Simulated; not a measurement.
# Na3Nb2O: from a guess to a relaxed structure, part 3 of 4

The task: take a trial cell of Na3Nb2O to zero force and stress.

DFT PBE, scalar-relativistic, plane waves, PAW.

## 4. Another rough relaxation

The end of the coarse run is made exact in the group found at a tolerance of 0.06 Å and reduced to its primitive cell.

File input.yaml:

```yaml
crystal:
  lattice:
    - [2.3224678838, -9.294741831, 0.0]
    - [2.3224678838, 9.294741831, 0.0]
    - [0.0, 0.0, 2.8731475996]
  atoms:
    - { symbol: Na, position: [0.5, 0.5, 0.0] }
    - { symbol: Na, position: [0.907035858, 0.092964142, 0.5] }
    - { symbol: Na, position: [0.092964142, 0.907035858, 0.5] }
    - { symbol: Nb, position: [0.7267097616, 0.2732902384, 0.5] }
    - { symbol: Nb, position: [0.2732902384, 0.7267097616, 0.5] }
    - { symbol: O, position: [0.0, 0.0, 0.0] }
basis:
  ecutwfc: 420
kpoints:
  mp_grid: { grid: [4, 4, 6] }
hamiltonian:
  xc: pbe
scf:
  occupations: { method: gaussian, width: 0.1 }
  lower_state_search: "off"
output:
  forces: true
  stress: true
  eigenvalues: true
relax:
  adjacent_minimum: "off"
  f_tol: 0.04
  max_steps: 70
  cell: { stress_tol: 0.4 }
```

Run with:

```sh
$ dft run input.yaml --threads 1 --pin off --max-ram 2560MiB --backend cpu --events-out ev --progress --plain --runs-dir out
```

What it wrote:

```text
Warning: RAYON_NUM_THREADS=1 ignored (pool sized by the plan → 1); use --threads N
basis.fft_grid_basis auto: the FFT boxes are laid along the combinations [[1, 1, 0], [0, 1, 0], [0, 0, 1]] of the cell's own vectors, 4.645, 9.581 and 2.873 Å long. The dense box has 32×72×20 points. Along the cell's own vectors, as sized, it would have 72×72×20, 2.25 times as many. Of the 8 symmetry operations that the crystal satisfies within crystal.symmetry.tolerance (time reversal apart; of a slab, those that keep its plane) the dense box along the cell's own vectors carries 8, and the one as laid loses 4 of those. basis.fft_grid_basis: typed keeps the cell's own vectors: state it where this run's energies or levels are differenced outside the engine with another run's, or held beside a run that keeps those vectors.
Engine: dft, x86_64-unknown-linux-gnu
Pseudopotentials: kind: paw
Pseudopotential: Na, paw, valence charge 9, recommended cutoff 420 eV (normal), Na.paw
Pseudopotential: Nb, paw, valence charge 13, recommended cutoff 420 eV (normal), Nb.paw
Pseudopotential: O, paw, valence charge 6, recommended cutoff 420 eV (normal), O.paw
Functional definition: PBE
  parameter kappa = 0.804
  parameter beta = 0.06672455060314922
  exchange = pbe_x(kappa = kappa, mu = beta*pi^2/3)
  correlation = pbe_c(beta = beta)
Crystal: 6 atoms, lattice volume = 124.044 Å³
Basis set: ecut = 420 eV, 2433 PW (Γ), FFT grids on a1+a2, a2, a3, exchange–correlation on 64×144×40 points (8 copies of the dense FFT grid, shifted against one another)
Bands: 36, of which v1, the nominal top of the filled ones, is band 30 counted from 1 (29 counted from 0)
Symmetry: 8 space group operations
Space group: Cmmm (ITA 65), of the structure as read, at distance tolerance 5.0e-5 Å
k-points: 28 of 96
Non-local potential: Na, projectors of the file, l = 0: 3, l = 1: 2, l = 2: 1
Non-local potential: Nb, projectors of the file, l = 0: 3, l = 1: 2, l = 2: 2, l = 3: 1
Non-local potential: O, projectors of the file, l = 0: 2, l = 1: 2, l = 2: 1
PAW form: soft (Blöchl's): semilocal exchange-correlation on the pseudo side does not see the compensation charge
PAW one-centre angular grid: Na, 110 points (default); XC on 64 Gauss nodes
PAW one-centre angular grid: Nb, 590 points (default); XC on 64 Gauss nodes
PAW one-centre angular grid: O, 110 points (default); XC on 64 Gauss nodes
Initial density: superposition of atomic densities (neutral atoms: chi_scale 0, normalization atom), corrected by the library's trained network
Initial wavefunctions: pseudopotential atomic-orbital guess
Functional: x = pbe(κ = 0.804, μ = 0.2195149727645171), c = pbe(β = 0.06672455060314922)
SCF iter   1: F=—  HF=-14127.946858 eV  |F-HF|=—  |Δ(HF+E_count)|=         —  Δρ=1.68e-2  dr2=2.78e-1  ethr=1.77e-3  ⟨swp⟩=5.7  Hψ=3779  notcnv=0
preconditioner: auto → LDOS  [metal: Δε(μ)=0.033 eV  Ē_g=3.606 eV  σ=0.100 eV  W_gap=0.18  n_scr=24 (ndim 8)  ℏωp=13.7 eV  f_vac=0.015  D(μ)=5.47/eV (n_scr^D=56)  β→1.0]
SCF iter   2: F=—  HF=-14127.913238 eV  |F-HF|=—  |Δ(HF+E_count)|=   3.36e-2  Δρ=3.92e-3  dr2=1.61e-2  ethr=4.72e-4  ⟨swp⟩=2.0  Hψ=1324  notcnv=0  defer=21
SCF iter   3: F=—  HF=-14127.922749 eV  |F-HF|=—  |Δ(HF+E_count)|=   9.51e-3  Δρ=2.40e-3  dr2=1.97e-2  ethr=2.74e-5  ⟨swp⟩=2.0  Hψ=1365  notcnv=0  defer=21
SCF iter   4: F=—  HF=-14127.922511 eV  |F-HF|=—  |Δ(HF+E_count)|=   2.39e-4  Δρ=6.59e-4  dr2=6.13e-4  ethr=2.74e-5  ⟨swp⟩=1.0  Hψ=971  notcnv=0  defer=21
SCF iter   5: F=—  HF=-14127.922698 eV  |F-HF|=—  |Δ(HF+E_count)|=   1.87e-4  Δρ=2.57e-4  dr2=2.55e-4  ethr=1.04e-6  ⟨swp⟩=2.0  Hψ=1182  notcnv=0  defer=21
SCF iter   6: F=—  HF=-14127.922710 eV  |F-HF|=—  |Δ(HF+E_count)|=   1.19e-5  Δρ=1.45e-4  dr2=4.03e-5  ethr=4.32e-7  ⟨swp⟩=2.0  Hψ=1171  notcnv=0  defer=21
SCF iter   7: F=—  HF=-14127.922598 eV  |F-HF|=—  |Δ(HF+E_count)|=   1.12e-4  Δρ=3.09e-5  dr2=8.52e-7  ethr=6.84e-8  ⟨swp⟩=2.2  Hψ=1623  notcnv=0  defer=19
SCF iter   8: F=—  HF=-14127.922599 eV  |F-HF|=—  |Δ(HF+E_count)|=   7.40e-7  Δρ=1.18e-5  dr2=1.30e-7  ethr=1.44e-9  ⟨swp⟩=2.0  Hψ=1603  notcnv=0  defer=19
SCF iter   9: F=-14127.922599 eV  HF=-14127.922599 eV  |F-HF|=6.14e-9  |Δ(HF+E_count)|=   6.84e-8  Δρ=4.24e-6  dr2=1.76e-8  ethr=1.69e-10  ⟨swp⟩=8.1  Hψ=3463  notcnv=0
SCF 1 converged in 9 iterations: F = -14127.922599 eV  dr2 = 1.76e-8
relax step   1: F+E_penalty+E_count = -14127.92259861 eV  Δ(F+E_penalty+E_count) = +0.000e0 eV  max|allowed force component| = 2.799e-1 eV/Å  Δτ_max = 0.0000 Å  P = +0.033 GPa  Ω = 124.044 Å³  (9 SCF iters, dr2 threshold 1.00e-7 eV, accepted)
Crystal: 6 atoms, lattice volume = 123.093 Å³
Basis set: ecut = 420 eV, 2397 PW (Γ), FFT grids on a1+a2, a2, a3, exchange–correlation on 64×144×40 points (8 copies of the dense FFT grid, shifted against one another)
Initial density: handed on by an earlier stage of this run
Initial wavefunctions: those handed on with the density
iter 1 solved again at ethr=5.01e-4 eV; its pass at ethr=3.10e-3 eV (dr2=2.95e-1 eV) is discarded
SCF iter   1: F=—  HF=-14127.940653 eV  |F-HF|=—  |Δ(HF+E_count)|=         —  Δρ=1.03e-2  dr2=2.96e-1  ethr=5.01e-4  ⟨swp⟩=1.0  Hψ=4312  notcnv=0
preconditioner: auto → Kerker (q_TF=auto, 2.414 Å⁻¹)  [metal: Δε(μ)=0.007 eV  Ē_g=3.586 eV  σ=0.100 eV  W_gap=0.04  n_scr=24 (ndim 8)  ℏωp=13.8 eV  f_vac=0.009  D(μ)=7.16/eV (n_scr^D=72)]
SCF iter   2: F=—  HF=-14127.929354 eV  |F-HF|=—  |Δ(HF+E_count)|=   1.13e-2  Δρ=3.68e-3  dr2=2.46e-2  ethr=5.01e-4  ⟨swp⟩=1.0  Hψ=1008  notcnv=0
SCF iter   3: F=—  HF=-14127.926541 eV  |F-HF|=—  |Δ(HF+E_count)|=   2.81e-3  Δρ=1.87e-3  dr2=1.65e-2  ethr=4.17e-5  ⟨swp⟩=1.0  Hψ=1009  notcnv=0
SCF iter   4: F=—  HF=-14127.925691 eV  |F-HF|=—  |Δ(HF+E_count)|=   8.49e-4  Δρ=4.56e-4  dr2=1.21e-3  ethr=2.80e-5  ⟨swp⟩=1.0  Hψ=1009  notcnv=0
SCF iter   5: F=—  HF=-14127.925561 eV  |F-HF|=—  |Δ(HF+E_count)|=   1.30e-4  Δρ=2.33e-4  dr2=2.58e-4  ethr=2.05e-6  ⟨swp⟩=1.0  Hψ=1009  notcnv=0
SCF iter   6: F=—  HF=-14127.925425 eV  |F-HF|=—  |Δ(HF+E_count)|=   1.36e-4  Δρ=1.45e-4  dr2=3.59e-5  ethr=4.37e-7  ⟨swp⟩=1.4  Hψ=1038  notcnv=0
SCF iter   7: F=—  HF=-14127.925421 eV  |F-HF|=—  |Δ(HF+E_count)|=   3.77e-6  Δρ=3.96e-5  dr2=3.37e-6  ethr=6.09e-8  ⟨swp⟩=2.7  Hψ=1607  notcnv=0
SCF iter   8: F=—  HF=-14127.925420 eV  |F-HF|=—  |Δ(HF+E_count)|=   1.20e-6  Δρ=2.44e-5  dr2=1.59e-6  ethr=1.02e-9  ⟨swp⟩=5.6  Hψ=3774  notcnv=0
SCF iter   9: F=-14127.925420 eV  HF=-14127.925420 eV  |F-HF|=1.97e-8  |Δ(HF+E_count)|=   1.33e-7  Δρ=6.32e-6  dr2=9.85e-8  ethr=1.02e-9  ⟨swp⟩=2.6  Hψ=3316  notcnv=0
SCF 2 converged in 9 iterations: F = -14127.925420 eV  dr2 = 9.85e-8
relax step   2: F+E_penalty+E_count = -14127.92541994 eV  Δ(F+E_penalty+E_count) = -2.821e-3 eV  max|allowed force component| = 8.299e-2 eV/Å  Δτ_max = 0.0648 Å  P = -0.147 GPa  Ω = 123.093 Å³  energy of the carried Pulay correction = +6.258e-4 eV  (9 SCF iters, dr2 threshold 6.00e-7 eV, accepted)
Crystal: 6 atoms, lattice volume = 123.779 Å³
Basis set: ecut = 420 eV, 2409 PW (Γ), FFT grids on a1+a2, a2, a3, exchange–correlation on 64×144×40 points (8 copies of the dense FFT grid, shifted against one another)
iter 1 solved again at ethr=4.64e-5 eV; its pass at ethr=3.10e-3 eV (dr2=2.74e-2 eV) is discarded
SCF iter   1: F=—  HF=-14127.929288 eV  |F-HF|=—  |Δ(HF+E_count)|=         —  Δρ=3.26e-3  dr2=2.74e-2  ethr=4.64e-5  ⟨swp⟩=1.8  Hψ=4376  notcnv=0
preconditioner: auto → Kerker (q_TF=auto, 2.411 Å⁻¹)  [metal: Δε(μ)=0.008 eV  Ē_g=3.591 eV  σ=0.100 eV  W_gap=0.05  n_scr=24 (ndim 8)  ℏωp=13.8 eV  f_vac=0.008  D(μ)=7.57/eV (n_scr^D=76)]
SCF iter   2: F=—  HF=-14127.928629 eV  |F-HF|=—  |Δ(HF+E_count)|=   6.59e-4  Δρ=1.20e-3  dr2=1.94e-3  ethr=4.64e-5  ⟨swp⟩=1.0  Hψ=1008  notcnv=0
SCF iter   3: F=—  HF=-14127.928465 eV  |F-HF|=—  |Δ(HF+E_count)|=   1.64e-4  Δρ=7.28e-4  dr2=1.44e-3  ethr=3.29e-6  ⟨swp⟩=1.0  Hψ=1008  notcnv=0
SCF iter   4: F=—  HF=-14127.928361 eV  |F-HF|=—  |Δ(HF+E_count)|=   1.05e-4  Δρ=1.25e-4  dr2=4.00e-5  ethr=2.45e-6  ⟨swp⟩=1.0  Hψ=1008  notcnv=0
SCF iter   5: F=—  HF=-14127.928216 eV  |F-HF|=—  |Δ(HF+E_count)|=   1.45e-4  Δρ=2.98e-5  dr2=2.30e-6  ethr=6.79e-8  ⟨swp⟩=1.7  Hψ=1143  notcnv=0
SCF iter   6: F=-14127.928216 eV  HF=-14127.928216 eV  |F-HF|=1.17e-7  |Δ(HF+E_count)|=   1.78e-7  Δρ=1.25e-5  dr2=2.42e-7  ethr=1.02e-9  ⟨swp⟩=5.2  Hψ=3577  notcnv=0
SCF 3 converged in 6 iterations: F = -14127.928216 eV  dr2 = 2.42e-7
relax step   3: F+E_penalty+E_count = -14127.92821566 eV  Δ(F+E_penalty+E_count) = -2.796e-3 eV  max|allowed force component| = 3.592e-2 eV/Å  Δτ_max = 0.0139 Å  P = -0.126 GPa  Ω = 123.779 Å³  energy of the carried Pulay correction = +1.734e-4 eV  (6 SCF iters, dr2 threshold 6.00e-7 eV, accepted)
Initial wavefunctions: pseudopotential atomic-orbital guess (no wavefunctions were taken with the density)
iter 1 solved again at ethr=7.62e-8 eV; its pass at ethr=3.10e-3 eV (dr2=4.49e-5 eV) is discarded
SCF iter   1: F=—  HF=-14127.927754 eV  |F-HF|=—  |Δ(HF+E_count)|=         —  Δρ=1.84e-4  dr2=1.50e-6  ethr=7.62e-8  ⟨swp⟩=3.3  Hψ=6194  notcnv=0
preconditioner: auto → Kerker (q_TF=auto, 2.411 Å⁻¹)  [metal: Δε(μ)=0.008 eV  Ē_g=3.565 eV  σ=0.100 eV  W_gap=0.04  n_scr=24 (ndim 8)  ℏωp=13.8 eV  f_vac=0.009  D(μ)=7.61/eV (n_scr^D=76)]
SCF iter   2: F=—  HF=-14127.928070 eV  |F-HF|=—  |Δ(HF+E_count)|=   3.16e-4  Δρ=9.44e-5  dr2=8.85e-7  ethr=2.55e-9  ⟨swp⟩=2.0  Hψ=1780  notcnv=0
SCF iter   3: F=—  HF=-14127.928219 eV  |F-HF|=—  |Δ(HF+E_count)|=   1.49e-4  Δρ=2.06e-5  dr2=1.00e-7  ethr=1.50e-9  ⟨swp⟩=2.0  Hψ=1484  notcnv=0
SCF iter   4: F=—  HF=-14127.928225 eV  |F-HF|=—  |Δ(HF+E_count)|=   6.06e-6  Δρ=4.41e-6  dr2=5.45e-8  ethr=1.70e-10  ⟨swp⟩=2.0  Hψ=1483  notcnv=0
SCF iter   5: F=—  HF=-14127.928225 eV  |F-HF|=—  |Δ(HF+E_count)|=   6.43e-9  Δρ=1.84e-6  dr2=1.11e-8  ethr=9.24e-11  ⟨swp⟩=1.1  Hψ=1011  notcnv=0
SCF iter   6: F=—  HF=-14127.928225 eV  |F-HF|=—  |Δ(HF+E_count)|=   2.57e-9  Δρ=1.22e-6  dr2=7.04e-9  ethr=6.51e-12  ⟨swp⟩=4.4  Hψ=3025  notcnv=0
SCF iter   7: F=—  HF=-14127.928225 eV  |F-HF|=—  |Δ(HF+E_count)|=  4.40e-10  Δρ=1.14e-6  dr2=3.95e-9  ethr=1.19e-11  ⟨swp⟩=1.2  Hψ=1015  notcnv=0
SCF iter   8: F=-14127.928225 eV  HF=-14127.928225 eV  |F-HF|=2.29e-10  |Δ(HF+E_count)|=  2.07e-10  Δρ=3.31e-7  dr2=3.07e-10  ethr=6.51e-12  ⟨swp⟩=3.0  Hψ=2692  notcnv=0
SCF 4 converged in 8 iterations: F = -14127.928225 eV  dr2 = 3.07e-10
relax step   4: F+E_penalty+E_count = -14127.92822462 eV  Δ(F+E_penalty+E_count) = -8.964e-6 eV  max|allowed force component| = 3.581e-2 eV/Å  Δτ_max = 0.0000 Å  P = -0.127 GPa  Ω = 123.779 Å³  stress off target by 2.13e-1 GPa  SCF on the basis re-selected at this cell (its energy is not comparable with the rows above)  (8 SCF iters)
basis re-selected at this cell: Δ(F+E_penalty+E_count) = -8.964e-6 eV, ΔP = -0.001 GPa vs the last step (what re-selecting the basis moved, of the pressure what is left beyond the Pulay correction that the steps carried, after the strain that the cell walked since its last selection, with what the two solves' SCF thresholds leave and, on support functions, any second-order correction that the steps lacked; it is no measure of the basis error at this ecutwfc). This SCF's stress stands 2.13e-1 GPa from its target on what of the cell is left free (relax.cell.stress_tol is 4.00e-1 GPa) and its largest allowed force component is 3.58e-2 eV/Å (relax.f_tol is 4.00e-2 eV/Å): within both
SCF converged after 8 iterations
Free energy (F): -14127.928225 eV
Harris-Foulkes:  -14127.928225 eV  (|F-HF|=2.29e-10)
Internal energy: -14127.890190 eV  (E = F + TS)
E sigma→0 (E₀):  -14127.909207 eV
Entropy (-TS):   -0.038035 eV (-6.339 meV/atom)
Fermi energy:    6.944704 eV
--- Per-component energies (eV) ---
  E_band       = -961.444822
  E_kinetic    = 1324.360200
  E_local      = -6505.307499  (includes V_loc(G=0)·N_el)
  E_nonlocal   = 639.565361
  E_hartree    = 2308.791688
  E_xc         = -539.240374
  E_vxc        = -666.871555  (∫ρ·V_xc dr)
  E_paw        = -7094.898956  (= ΣΔE_a)
  E_vpaw       = -370.776598  (= ΣTr[D̂ρ^β])
  E_aug_tail   = 0.002258  (compensation charges beyond the density's cutoff)
  E_ewald      = -4261.162867
  E_smearing   = -0.038035  (= −TS)
  E_closure    = -0.000000  (closes the sum)
  Σ components = -14127.928225   (vs F -14127.928225, Δ=0.00e0)
--- Forces (eV/Å), atoms counted from 1 ---
  atom   1  Na     0.00000000    -0.00000000     0.00000000
  atom   2  Na     0.00000000     0.03581102     0.00000000
  atom   3  Na     0.00000000    -0.03581102     0.00000000
  atom   4  Nb     0.00000000    -0.01300220     0.00000000
  atom   5  Nb     0.00000000     0.01300220     0.00000000
  atom   6  O     -0.00000000    -0.00000000     0.00000000
  max |Σ_I F_I| component: 5.20e-18 eV/Å
--- Stress (GPa, compression-positive) ---
       -0.094305       0.000000       0.000000
        0.000000      -0.072479       0.000000
        0.000000       0.000000      -0.213219
  P = ⅓ Tr σ = -0.1267 GPa (-1.267 kbar)
--- Band table (eV; the first three rows and the last of 28) ---
  k-point 0: bands = ["-47.8031", "-47.3827", "-45.0346", "-44.1553", "-44.1541", "-24.8230", "-23.8099", "-23.6991", "-23.2961", "-23.0021", "-22.6719", "-17.0048", "-16.9656", "-16.8187", "-16.1578", "-16.1560", "-16.0723", "-16.0049", "-15.9788", "-15.9753", "-9.0341", "2.7781", "4.3417", "4.7518", "5.0199", "5.7539", "6.0720", "6.1947", "6.8543", "6.9175", "6.9568", "7.5978", "8.1074", "8.6713", "9.9615", "10.0262"]
  k-point 1: bands = ["-47.7764", "-47.3577", "-45.0296", "-44.1502", "-44.1490", "-24.7913", "-23.7850", "-23.6732", "-23.5431", "-23.2232", "-22.6527", "-17.0226", "-16.9978", "-16.8104", "-16.1506", "-16.1498", "-16.0677", "-16.0348", "-16.0304", "-15.9958", "-8.9343", "3.5044", "4.6028", "5.1784", "5.3928", "5.8960", "5.9813", "6.3270", "6.6776", "6.7645", "7.0716", "7.4647", "7.8185", "8.9735", "9.1556", "9.3100"]
  k-point 2: bands = ["-47.7226", "-47.3074", "-45.0194", "-44.1399", "-44.1389", "-24.7272", "-24.0149", "-23.7341", "-23.6502", "-23.6186", "-22.6140", "-17.1350", "-16.9839", "-16.7938", "-16.1759", "-16.1513", "-16.1374", "-16.1362", "-16.0140", "-15.9784", "-8.7263", "4.5362", "4.6786", "5.0821", "5.1041", "5.5284", "5.8194", "6.6638", "6.9384", "7.1350", "7.6143", "8.0968", "8.4760", "9.1436", "10.0371", "10.2982"]
  k-point 27: bands = ["-47.6954", "-47.2820", "-45.0144", "-44.1348", "-44.1338", "-24.6948", "-24.2406", "-23.8529", "-23.7087", "-23.5940", "-22.5946", "-17.1905", "-16.9770", "-16.7855", "-16.2374", "-16.2087", "-16.1311", "-16.1290", "-15.9970", "-15.9701", "-8.6176", "3.8739", "4.3548", "5.4429", "5.4711", "5.6391", "5.7249", "6.2656", "7.3196", "8.0342", "8.2467", "8.2795", "8.3285", "9.3437", "9.7982", "11.6081"]
--- Relaxed structure (3 steps of the walk, 3 accepted, 1 SCFs on fresh bases) ---
  F+E_penalty+E_count = -14127.92822462 eV   max|allowed force component| = 3.581e-2 eV/Å   (the final SCF, on the basis selected at the relaxed cell)
  cell:  # Å, volume = 123.7795 Å³
    - [2.302666921026705, -9.409603884955882, 2.1317235956368956e-34]
    - [2.302666921026705, 9.409603884955882, -4.149692146720328e-34]
    - [-1.2482242572773818e-34, -9.70841088993519e-35, 2.8563807548336038]
  atoms:
    - { symbol: Na, position: [0.5, 0.5, 0.0] }
    - { symbol: Na, position: [0.9079739119896366, 0.09202608801036338, 0.5] }
    - { symbol: Na, position: [0.09202608801036338, 0.9079739119896366, 0.5] }
    - { symbol: Nb, position: [0.7237718277733656, 0.2762281722266344, 0.5] }
    - { symbol: Nb, position: [0.2762281722266344, 0.7237718277733656, 0.5] }
    - { symbol: O, position: [1.555291069866662e-20, -1.5552910698673085e-20, 0.0] }
```

Run time: 34 s. Hardware: 1 thread of Intel Xeon Platinum 8259CL at 2.50GHz (Skylake/Cascade Lake), shared host; peak memory 0.48 GiB.

The steps of the relaxation:

| step | E - E(step 1) (eV/cell) | largest force component (eV/Å) | pressure (GPa) | volume (Å³) |
| --- | --- | --- | --- | --- |
| 1 | 0.0000 | 0.2799 | 0.03 | 124.04 |
| 2 | -0.0028 | 0.0830 | -0.15 | 123.09 |
| 3 | -0.0056 | 0.0359 | -0.13 | 123.78 |
| 4 | -0.0056 | 0.0358 | -0.13 | 123.78 |

Step 1 is the start. Step 4 repeats the geometry before it on a plane-wave basis chosen anew for that cell, so its energy need not be comparable with the rows above.

Lengths and angles in the start's conventional setting:

|  | before | after | change |
| --- | --- | --- | --- |
| a (Å) | 4.645 | 4.605 | -0.9 % |
| b (Å) | 18.589 | 18.819 | +1.2 % |
| c (Å) | 2.873 | 2.856 | -0.6 % |
| volume (Å³/atom) | 20.67 | 20.63 | -0.2 % |
| shortest distance (Å) | 2.247 | 2.245 | -0.1 % |
| space group (0.01 Å) | Cmmm | Cmmm | same |

Forces and stress were held to the start's 8 operations: a distortion of lower symmetry was not tested.

[end of part 3 of 4]
